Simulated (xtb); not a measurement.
# GFN1-xTB run of [BCl4]− (SMILES Cl[B-](Cl)(Cl)Cl)

Aim: the solvation energy at fixed shape (ALPB, furane) of [BCl4]− at GFN1-xTB, from 2 runs. 

The calculation is run with xtb 6.7.1.

2 further runs of the same task are left out: 2 set aside as unsound or not needed.

## Step 1: The system as given

[BCl4]− has 5 atoms, charge -1, and is taken as a singlet. As SMILES, `Cl[B-](Cl)(Cl)Cl`. Geometry: relaxed at GFN2-xTB.

Bond lengths: B1–Cl2 1.849 Å, B1–Cl3 1.849 Å, B1–Cl4 1.850 Å, B1–Cl5 1.849 Å. Angles: Cl2–B1–Cl3 109.5°, Cl2–B1–Cl4 109.5°, Cl2–B1–Cl5 109.5°, Cl3–B1–Cl4 109.4°, Cl3–B1–Cl5 109.4°, Cl4–B1–Cl5 109.4°.

## Step 2: Energy and gradient at GFN1-xTB

Contents of coord:

```
$coord
     -0.000340150702     -0.000736993189      0.001587369945  b
      0.021051549028     -0.035545748404      3.494991775712  cl
      3.286290422508      0.020862576416     -1.184612615744  cl
     -1.660729112844      2.860383948540     -1.127372811429  cl
     -1.646253810729     -2.844963783363     -1.184612615744  cl
$end
```

Command:

```console
xtb coord --grad --json --gfn 1 -c -1 -P 1 | tee run.log
```

Log:

```text
* xtb version 6.7.1
[...]
          :  # basis functions                  44          :
[...]
          :  # electrons                        32          :
[...]
          :  Hamiltonian                  GFN1-xTB          :
[...]
          :  net charge                         -1          :
          :  unpaired electrons                  0          :
[...]
   *** convergence criteria satisfied after 11 iterations ***
[...]
         ::                     SUMMARY                     ::
         :::::::::::::::::::::::::::::::::::::::::::::::::::::
         :: total energy             -18.846510244974 Eh    ::
         :: gradient norm              0.008455590077 Eh/a0 ::
         :: HOMO-LUMO gap              7.411777508212 eV    ::
         ::.................................................::
         :: SCC energy               -18.870114537227 Eh    ::
         :: -> electrostatic           0.083113097302 Eh    ::
         :: repulsion energy           0.026502410270 Eh    ::
         :: dispersion energy         -0.002898118017 Eh    ::
         :: halogen bond corr.         0.000000000000 Eh    ::
         :: add. restraining           0.000000000000 Eh    ::
         :: total charge              -1.000000000000 e     ::
         :::::::::::::::::::::::::::::::::::::::::::::::::::::
[...]
        16        2.0000           -0.3081158              -8.3843 (HOMO)
        17                         -0.0357380              -0.9725 (LUMO)
[...]
     #   Z sym  total        # sym  WBO       # sym  WBO       # sym  WBO
 ---------------------------------------------------------------------------
     1   5 b    3.332 --     2 cl   0.833     5 cl   0.833     3 cl   0.833
                             4 cl   0.832
     2  17 cl   0.902 --     1 b    0.833
     3  17 cl   0.901 --     1 b    0.833
     4  17 cl   0.901 --     1 b    0.832
     5  17 cl   0.901 --     1 b    0.833
 ---------------------------------------------------------------------------
[...]
          | TOTAL ENERGY              -18.846510244974 Eh   |
          | GRADIENT NORM               0.008455590077 Eh/α |
          | HOMO-LUMO GAP               7.411777508212 eV   |
           -------------------------------------------------
[...]
```

Standard error:

```text
normal termination of xtb
```

It took 0.034 s on 1 thread of Intel Xeon Platinum 8488C (Sapphire Rapids), shared host.

## Step 3: Energy and one-electron properties at GFN1-xTB (ALPB furane)

Contents of struc.sdf:

```

     RDKit          3D

  5  4  0  0  0  0  0  0  0  0999 V2000
   -0.0002   -0.0004    0.0008 B   0  0  0  0  0  0  0  0  0  0  0  0
    0.0111   -0.0188    1.8495 Cl  0  0  0  0  0  0  0  0  0  0  0  0
    1.7390    0.0110   -0.6269 Cl  0  0  0  0  0  0  0  0  0  0  0  0
   -0.8788    1.5136   -0.5966 Cl  0  0  0  0  0  0  0  0  0  0  0  0
   -0.8712   -1.5055   -0.6269 Cl  0  0  0  0  0  0  0  0  0  0  0  0
  2  1  1  0
  3  1  1  0
  4  1  1  0
  5  1  1  0
M  CHG  1   1  -1
M  END
$$$$
```

Command:

```console
xtb struc.sdf --alpb furane --chrg -1 --acc 0.1 --gfn 1 --norestart --lmo -P 1 > run.log
```

Log:

```text
* xtb version 6.7.1
[...]
[WARNING] Please study the warnings concerning your input carefully
-1- prog_main: Charge in sdf/mol input was overwritten
########################################################################
[...]
      * Solvation model:               ALPB
        Solvent                        furane
[...]
        Solvent mass                       6.8070E+01 g/mol
[...]
          :  # basis functions                  44          :
[...]
          :  # electrons                        32          :
[...]
          :  Hamiltonian                  GFN1-xTB          :
[...]
          :  net charge                         -1          :
          :  unpaired electrons                  0          :
[...]
   *** convergence criteria satisfied after 11 iterations ***
[...]
         ::                     SUMMARY                     ::
         :::::::::::::::::::::::::::::::::::::::::::::::::::::
         :: total energy             -18.908121864951 Eh    ::
         :: total w/o Gsasa/hb       -18.901570692938 Eh    ::
         :: gradient norm              0.006831496648 Eh/a0 ::
         :: HOMO-LUMO gap              7.400090442956 eV    ::
         ::.................................................::
         :: SCC energy               -18.931725927725 Eh    ::
         :: -> electrostatic           0.082650785380 Eh    ::
         :: -> Gsolv                  -0.061627935946 Eh    ::
         ::    -> Gelec               -0.055076763933 Eh    ::
         ::    -> Gsasa               -0.009445893900 Eh    ::
         ::    -> Ghb                  0.000000000000 Eh    ::
         ::    -> Gshift               0.002894721888 Eh    ::
         :: repulsion energy           0.026502180470 Eh    ::
         :: dispersion energy         -0.002898117696 Eh    ::
         :: halogen bond corr.         0.000000000000 Eh    ::
[...]
        16        2.0000           -0.4187908             -11.3959 (HOMO)
        17                         -0.1468425              -3.9958 (LUMO)
[...]
     #   Z sym  total        # sym  WBO       # sym  WBO       # sym  WBO
 ---------------------------------------------------------------------------
     1   5 B    3.339 --     2 Cl   0.835     5 Cl   0.835     3 Cl   0.835
                             4 Cl   0.834
     2  17 Cl   0.904 --     1 B    0.835
     3  17 Cl   0.903 --     1 B    0.835
     4  17 Cl   0.903 --     1 B    0.834
     5  17 Cl   0.904 --     1 B    0.835
 ---------------------------------------------------------------------------
[...]
          | TOTAL ENERGY              -18.908121864951 Eh   |
          | GRADIENT NORM               0.006831496648 Eh/α |
          | HOMO-LUMO GAP               7.400090442956 eV   |
           -------------------------------------------------
[...]
```

Standard error:

```text
normal termination of xtb
```

It also wrote xtblmoinfo:

```text
5
 5       -0.0003779452       -0.0007558904        0.0015117809  0.5113968203E+00
17        0.0209759600       -0.0355268511        3.4950484675 -0.3774705562E+00
17        3.2862337307        0.0207869874       -1.1846693075 -0.3779701299E+00
17       -1.6606913183        2.8602894622       -1.1274106059 -0.3783064548E+00
17       -1.6463293998       -2.8449826806       -1.1846693075 -0.3776496795E+00
   16    0.00427668   -0.14684251   -0.41947301  -18.93172593
 1       -1.1107783318       -1.9192851782       -0.7982631326
 1        0.0138615435       -0.0241280589        2.3578333855
 1        2.2168626785        0.0137332315       -0.7983669043
 1       -1.1207669973        1.9295446873       -0.7596979141
 2       -2.2412655354       -2.7870147228       -0.9319506884
 2       -0.6101740599       -0.0387237407        3.6460082531
 2        0.3365136385        0.5112219453        3.6455986500
 2        3.5304882526        0.5663232207       -0.9318054318
 2       -1.2916660309       -3.3317325115       -0.9429361820
 2        0.3393621743       -0.5835112929        3.6345241070
 2       -1.6138670444       -2.7754249573       -1.8290972710
 2        3.5335955620       -0.5284303427       -0.9431040883
 2        3.2098295689        0.0272109061       -1.8291236162
 2       -1.6278513670        2.8039672375       -1.7731279135
 2       -1.3084182739        3.3438625336       -0.8758484721
 2       -2.2554354668        2.7944450378       -0.8760815263
  0.009147  0.247487  0.247803  0.247938  0.247624
  0.359683  0.160638  0.159663  0.160047  0.159970
```

Run time: 0.042 s. Hardware: 1 thread of Intel Xeon Platinum 8488C (Sapphire Rapids), shared host.

Atomic charges (e):

```csv
atom,Mulliken,CM5
B1,+0.511,+0.282
Cl2,-0.377,-0.320
Cl3,-0.378,-0.321
Cl4,-0.378,-0.321
Cl5,-0.378,-0.320
```

## Step 4: Summary of results

Level: GFN1-xTB.

| quantity | value |
| --- | --- |
| gas phase: total energy | -18.84651 Eh |
| gas phase: HOMO energy | -8.38 eV |
| gas phase: LUMO energy | -0.97 eV |
| gas phase: HOMO–LUMO gap | 7.41 eV |
| gas phase: dispersion energy | -7.61 kJ/mol |
| gas phase: largest force on an atom | 0.221 eV/Å |
| ALPB, furane: total energy | -18.90812 Eh |
| ALPB, furane: HOMO energy | -11.40 eV |
| ALPB, furane: LUMO energy | -4.00 eV |
| ALPB, furane: HOMO–LUMO gap | 7.40 eV |
| ALPB, furane: dispersion energy | -7.61 kJ/mol |
| ALPB, furane: solvent term in the energy | -161.8 kJ/mol |
| energy change from gas to solvent at fixed shape | -1.677 eV |

In words: The solvent model (ALPB, furane) lowers the energy by 1.68 eV (−39 kcal/mol) at the same shape.
